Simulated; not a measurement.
# An O vacancy in beta-gallia Al2O3, 119 atoms, charge 0, part 2 of 2

PAW.

### 4 Elastic band between the two sites

Input file in.yaml:

```yaml
crystal:
  lattice:
    - [11.812517, 0.000000, -0.029897]
    - [0.000000, 8.757462, 0.000000]
    - [-2.711616, 0.000000, 10.939057]
  atoms:
    - { symbol: Al, position: [0.408631, 0.167127, 0.101750] }
    - { symbol: Al, position: [0.415320, 0.182023, 0.603525] }
    - { symbol: Al, position: [0.408621, 0.500532, 0.101768] }
    - { symbol: Al, position: [0.415255, 0.485596, 0.603551] }
    # ... 23 atom lines left out here ...
    - { symbol: Al, position: [0.661730, 0.333835, 0.660563] }
    # ... 22 atom lines left out here ...
    - { symbol: O, position: [0.340215, 0.500066, 0.445833] }
    # ... 4 atom lines left out here ...
    - { symbol: O, position: [0.327409, 0.167165, 0.717364] }
    # ... 42 atom lines left out here ...
    - { symbol: O, position: [0.504727, 0.333853, 0.867442] }
    # ... 3 atom lines left out here ...
    - { symbol: O, position: [0.657012, 0.169622, 0.555221] }
    # ... 1 atom line left out here ...
    - { symbol: O, position: [0.657084, 0.498039, 0.555250] }
    # ... 3 atom lines left out here ...
    - { symbol: O, position: [0.672220, 0.169172, 0.782390] }
    # ... 10 atom lines left out here ...
  symmetry: { detect: false }
kpoints:
  mp_grid: { grid: [1, 1, 1], shift: [0.25, 0.25, 0.25] }
hamiltonian:
  xc: pbesol
scf:
  occupations: { method: fermi_dirac, width: 0.01 }
neb:
  images: 5
  f_tol: 0.06
  max_iterations: 90
  relax_end_points: true
  final_atoms:
    - { symbol: Al, position: [0.408631, 0.167127, 0.101750] }
    - { symbol: Al, position: [0.415320, 0.182023, 0.603525] }
    - { symbol: Al, position: [0.408621, 0.500532, 0.101768] }
    - { symbol: Al, position: [0.415255, 0.485596, 0.603551] }
    # ... 23 atom lines left out here ...
    - { symbol: Al, position: [0.661730, 0.333835, 0.660563] }
    # ... 22 atom lines left out here ...
    - { symbol: O, position: [0.340215, 0.500066, 0.445833] }
    # ... 4 atom lines left out here ...
    - { symbol: O, position: [0.327409, 0.167165, 0.717364] }
    # ... 42 atom lines left out here ...
    - { symbol: O, position: [0.504727, 0.333853, 0.867442] }
    # ... 3 atom lines left out here ...
    - { symbol: O, position: [0.657012, 0.169622, 0.555221] }
    # ... 1 atom line left out here ...
    - { symbol: O, position: [0.657084, 0.498039, 0.555250] }
    # ... 3 atom lines left out here ...
    - { symbol: O, position: [0.495050, 0.333330, 0.628410] }
    # ... 10 atom lines left out here ...
```

Started as:

```
$ dft run in.yaml --threads 8 --pin off --max-ram 118750MiB --runs-dir r --events-out ev --progress --plain --backend cuda --devices 0, --max-vram 170GiB
```

Only the run's report was kept, not its log:

```
                           item             value
                    plane waves             22079
                       k points                 1
                          bands               404
                      electrons               570
SCF iterations of the last step                 6
               free energy (eV)       -65173.4360
        E at zero smearing (eV)       -65173.4360
              Fermi energy (eV)             9.865
           largest force (eV/Å)  0.041 on atom 28
```

Run time: 39 s. Hardware: 1 × NVIDIA GB200 with 8 threads of Arm Neoverse-V2, shared host; peak host memory 2.6 GiB.

Images of the final band:

```csv
image,path (Å),energy (eV),O109: x,y,z (Å)
0,0.00,0.000,5.819,1.481,8.539
1,0.62,0.720,5.453,1.607,8.290
2,1.24,2.311,5.002,1.857,8.018
3,1.87,3.694,4.646,2.188,7.718
4,2.38,2.546,4.405,2.486,7.427
5,2.90,0.831,4.210,2.775,7.095
6,3.41,0.491,4.142,2.929,6.857
```

At the highest image the nearest atoms to O109 are Al28 at 1.76 Å, Al2 at 1.83 Å, Al38 at 2.02 Å, O99 at 2.43 Å, O92 at 2.53 Å.

The barrier read from these images is 3.69 eV, at the single k point (¼, ¼, ¼) in a cell of 119 atoms.

### 5 HSE06 single point

Input file in.yaml:

```yaml
crystal:
  lattice:
    - [11.812517, 0.000000, -0.029897]
    - [0.000000, 8.757462, 0.000000]
    - [-2.711616, 0.000000, 10.939057]
  atoms:
    - { symbol: Al, position: [0.409058, 0.169469, 0.102544] }
    - { symbol: Al, position: [0.421550, 0.167397, 0.611564] }
    - { symbol: Al, position: [0.408027, 0.502831, 0.102137] }
    - { symbol: Al, position: [0.405564, 0.486495, 0.602521] }
    - { symbol: Al, position: [0.408806, 0.835898, 0.101790] }
    - { symbol: Al, position: [0.406293, 0.823820, 0.600967] }
    - { symbol: Al, position: [0.159090, 0.166530, 0.160821] }
    - { symbol: Al, position: [0.160073, 0.167325, 0.658861] }
    - { symbol: Al, position: [0.158412, 0.500167, 0.159884] }
    - { symbol: Al, position: [0.157339, 0.501638, 0.659758] }
    - { symbol: Al, position: [0.158799, 0.833494, 0.160112] }
    - { symbol: Al, position: [0.157210, 0.834682, 0.659219] }
    - { symbol: Al, position: [0.090155, 0.000802, 0.398795] }
    - { symbol: Al, position: [0.093843, 0.999069, 0.899639] }
    - { symbol: Al, position: [0.090060, 0.334065, 0.398734] }
    - { symbol: Al, position: [0.093034, 0.334117, 0.900117] }
    - { symbol: Al, position: [0.090098, 0.667469, 0.398374] }
    - { symbol: Al, position: [0.090512, 0.667000, 0.898866] }
    - { symbol: Al, position: [0.910023, 0.000118, 0.102634] }
    - { symbol: Al, position: [0.907882, 0.001483, 0.601025] }
    - { symbol: Al, position: [0.909346, 0.333264, 0.102447] }
    - { symbol: Al, position: [0.912091, 0.332926, 0.600758] }
    - { symbol: Al, position: [0.910365, 0.667272, 0.103085] }
    - { symbol: Al, position: [0.908432, 0.667900, 0.601336] }
    - { symbol: Al, position: [0.657090, 0.005153, 0.152794] }
    - { symbol: Al, position: [0.655167, 0.989810, 0.649723] }
    - { symbol: Al, position: [0.656662, 0.335440, 0.153787] }
    - { symbol: Al, position: [0.669474, 0.332848, 0.652813] }
    - { symbol: Al, position: [0.658035, 0.670321, 0.157339] }
    - { symbol: Al, position: [0.656018, 0.662994, 0.660223] }
    - { symbol: Al, position: [0.343442, 0.999035, 0.344993] }
    - { symbol: Al, position: [0.341991, 0.004043, 0.841417] }
    - { symbol: Al, position: [0.342402, 0.330581, 0.344653] }
    - { symbol: Al, position: [0.340233, 0.337567, 0.844741] }
    - { symbol: Al, position: [0.341395, 0.665138, 0.340733] }
    - { symbol: Al, position: [0.340974, 0.670270, 0.841964] }
    - { symbol: Al, position: [0.591664, 0.163763, 0.395207] }
    - { symbol: Al, position: [0.588416, 0.180384, 0.882753] }
    - { symbol: Al, position: [0.589872, 0.498567, 0.395336] }
    - { symbol: Al, position: [0.590328, 0.507693, 0.898713] }
    - { symbol: Al, position: [0.591048, 0.829923, 0.395176] }
    - { symbol: Al, position: [0.589601, 0.842152, 0.896238] }
    - { symbol: Al, position: [0.840900, 0.167508, 0.339637] }
    - { symbol: Al, position: [0.849081, 0.164277, 0.845712] }
    - { symbol: Al, position: [0.841063, 0.500934, 0.340343] }
    - { symbol: Al, position: [0.842706, 0.502268, 0.843711] }
    - { symbol: Al, position: [0.841118, 0.834169, 0.340316] }
    - { symbol: Al, position: [0.841850, 0.832822, 0.841183] }
    - { symbol: O, position: [0.346037, 0.165277, 0.451720] }
    - { symbol: O, position: [0.334547, 0.169289, 0.946880] }
    - { symbol: O, position: [0.337095, 0.499048, 0.444729] }
    - { symbol: O, position: [0.332282, 0.506017, 0.946979] }
    - { symbol: O, position: [0.336559, 0.829384, 0.444294] }
    - { symbol: O, position: [0.337600, 0.837563, 0.945212] }
    - { symbol: O, position: [0.327865, 0.166671, 0.219768] }
    - { symbol: O, position: [0.327927, 0.167592, 0.719097] }
    - { symbol: O, position: [0.326504, 0.500248, 0.218106] }
    - { symbol: O, position: [0.325080, 0.502420, 0.719648] }
    - { symbol: O, position: [0.326909, 0.833270, 0.217550] }
    - { symbol: O, position: [0.325480, 0.832830, 0.716932] }
    - { symbol: O, position: [0.003965, 0.167442, 0.371585] }
    - { symbol: O, position: [0.008183, 0.166227, 0.872989] }
    - { symbol: O, position: [0.004114, 0.500636, 0.371468] }
    - { symbol: O, position: [0.005089, 0.499345, 0.872372] }
    - { symbol: O, position: [0.004166, 0.834268, 0.371621] }
    - { symbol: O, position: [0.005001, 0.834577, 0.871558] }
    - { symbol: O, position: [0.162305, 0.000047, 0.056727] }
    - { symbol: O, position: [0.160712, 0.000614, 0.555047] }
    - { symbol: O, position: [0.162002, 0.333364, 0.056952] }
    - { symbol: O, position: [0.159559, 0.334942, 0.555517] }
    - { symbol: O, position: [0.160613, 0.667283, 0.055627] }
    - { symbol: O, position: [0.159936, 0.667624, 0.555155] }
    - { symbol: O, position: [0.837302, 0.000819, 0.444147] }
    - { symbol: O, position: [0.839843, 0.999301, 0.945274] }
    - { symbol: O, position: [0.837725, 0.333898, 0.445182] }
    - { symbol: O, position: [0.839529, 0.332421, 0.944564] }
    - { symbol: O, position: [0.837604, 0.666928, 0.444766] }
    - { symbol: O, position: [0.840204, 0.668258, 0.946283] }
    - { symbol: O, position: [0.174219, 0.001058, 0.285187] }
    - { symbol: O, position: [0.173417, 0.000863, 0.782695] }
    - { symbol: O, position: [0.173746, 0.331757, 0.284983] }
    - { symbol: O, position: [0.172529, 0.334539, 0.783153] }
    - { symbol: O, position: [0.172293, 0.666225, 0.283013] }
    - { symbol: O, position: [0.171373, 0.669012, 0.782797] }
    - { symbol: O, position: [0.825977, 0.002064, 0.215614] }
    - { symbol: O, position: [0.823522, 0.002785, 0.717240] }
    - { symbol: O, position: [0.826177, 0.334203, 0.216335] }
    - { symbol: O, position: [0.827865, 0.328510, 0.717878] }
    - { symbol: O, position: [0.827152, 0.668555, 0.217122] }
    - { symbol: O, position: [0.826683, 0.665570, 0.717068] }
    - { symbol: O, position: [0.494756, 0.002485, 0.127632] }
    - { symbol: O, position: [0.495067, 0.985994, 0.622873] }
    - { symbol: O, position: [0.494355, 0.336762, 0.131692] }
    - { symbol: O, position: [0.494913, 0.669050, 0.127595] }
    - { symbol: O, position: [0.493028, 0.656032, 0.628077] }
    - { symbol: O, position: [0.506342, 0.997071, 0.371344] }
    - { symbol: O, position: [0.504061, 0.008455, 0.868075] }
    - { symbol: O, position: [0.506039, 0.330874, 0.375512] }
    - { symbol: O, position: [0.500549, 0.346716, 0.886733] }
    - { symbol: O, position: [0.504401, 0.664554, 0.370602] }
    - { symbol: O, position: [0.504283, 0.674095, 0.871731] }
    - { symbol: O, position: [0.658169, 0.171417, 0.047699] }
    - { symbol: O, position: [0.666932, 0.161405, 0.551872] }
    - { symbol: O, position: [0.664281, 0.505354, 0.054770] }
    - { symbol: O, position: [0.658871, 0.496163, 0.553720] }
    - { symbol: O, position: [0.661582, 0.836948, 0.052668] }
    - { symbol: O, position: [0.663543, 0.824642, 0.551940] }
    - { symbol: O, position: [0.672675, 0.167838, 0.279464] }
    - { symbol: O, position: [0.555648, 0.249870, 0.707048] }
    - { symbol: O, position: [0.673232, 0.500950, 0.282065] }
    - { symbol: O, position: [0.675815, 0.503722, 0.784913] }
    - { symbol: O, position: [0.673272, 0.833803, 0.280830] }
    - { symbol: O, position: [0.673031, 0.833064, 0.781209] }
    - { symbol: O, position: [0.995428, 0.166913, 0.128520] }
    - { symbol: O, position: [0.995615, 0.166008, 0.629348] }
    - { symbol: O, position: [0.995114, 0.499669, 0.128831] }
    - { symbol: O, position: [0.994208, 0.501231, 0.629295] }
    - { symbol: O, position: [0.995867, 0.834079, 0.129756] }
    - { symbol: O, position: [0.993342, 0.835023, 0.628649] }
  symmetry: { detect: false }
kpoints:
  mp_grid: { grid: [1, 1, 1], shift: [0.25, 0.25, 0.25] }
hamiltonian:
  xc: hse06
scf:
  occupations: { method: fermi_dirac, width: 0.01 }
output:
  forces: true
  eigenvalues: true
  populations: true
  eigenstates: { kpoints: [[0.25, 0.25, 0.25]], e_range: [-6.0, 6.0], localisation: true }
```

Started as:

```
$ dft run in.yaml --threads 8 --pin off --max-ram 118750MiB --runs-dir r --events-out ev --progress --plain --backend cuda --devices 0, --max-vram 170GiB
```

From the report of the run (the log itself wasn't saved):

```
                   item            value
            plane waves            22079
               k points                1
                  bands              404
              electrons              570
         SCF iterations               19
   outer exchange loops                2
       free energy (eV)      -66273.9561
E at zero smearing (eV)      -66273.9561
      Fermi energy (eV)            9.893
   largest force (eV/Å)  0.278 on atom 4
```

Wall time 25 s (1 × NVIDIA GB200 with 8 threads of Arm Neoverse-V2, shared host); peak host memory 4 GiB.

Spacing of the frontier levels at the single k point (¼, ¼, ¼): 1.57 eV (9.107 to 10.679 eV).

Frontier states and how far they spread:

```
level (eV)  spin  filling  atoms sharing it  main element  its share  largest atom
      0.00  both     2.00              12.0            Al       0.60    Al4 (0.18)
      1.57  both     0.00              10.2            Al       0.55    Al4 (0.20)
```

### 6 Summary of results

What follows sums up all 2 parts.

| level | time | top filled to lowest empty (eV) |
| --- | --- | --- |
| PBEsol, relaxation | 6.2 s (GPU) | 3.85 |
| HSE06 | 24 s (GPU) | 5.15 |
| HSE06, at the band's top | 25 s (GPU) | 1.57 |

| quantity | value |
| --- | --- |
| relaxation | 6 recorded steps, 2.11 eV gained |
| largest shift | 0.17 Å (Al2) |
| barrier forwards, backwards | 3.69, 3.20 eV |
| jump | O by 2.78 Å |
| band iterations | 10 |
| top less start by HSE06 | 4.29 eV |

**In words.** The relaxation lowers the energy by 2.11 eV; the largest shift is 0.17 Å (Al2). The PBEsol barrier is 3.69 eV forwards and 3.20 eV back, about 143 times kT at 300 K. The cell's size and k points aren't converged for it. The top is a first-order saddle. On the same two geometries HSE06 gives 4.29 eV. At the same k points, PBEsol gives a spacing 1.30 eV smaller than the 5.15 eV of HSE06. In a defect cell this spacing can involve defect levels, so it need not be the gap.
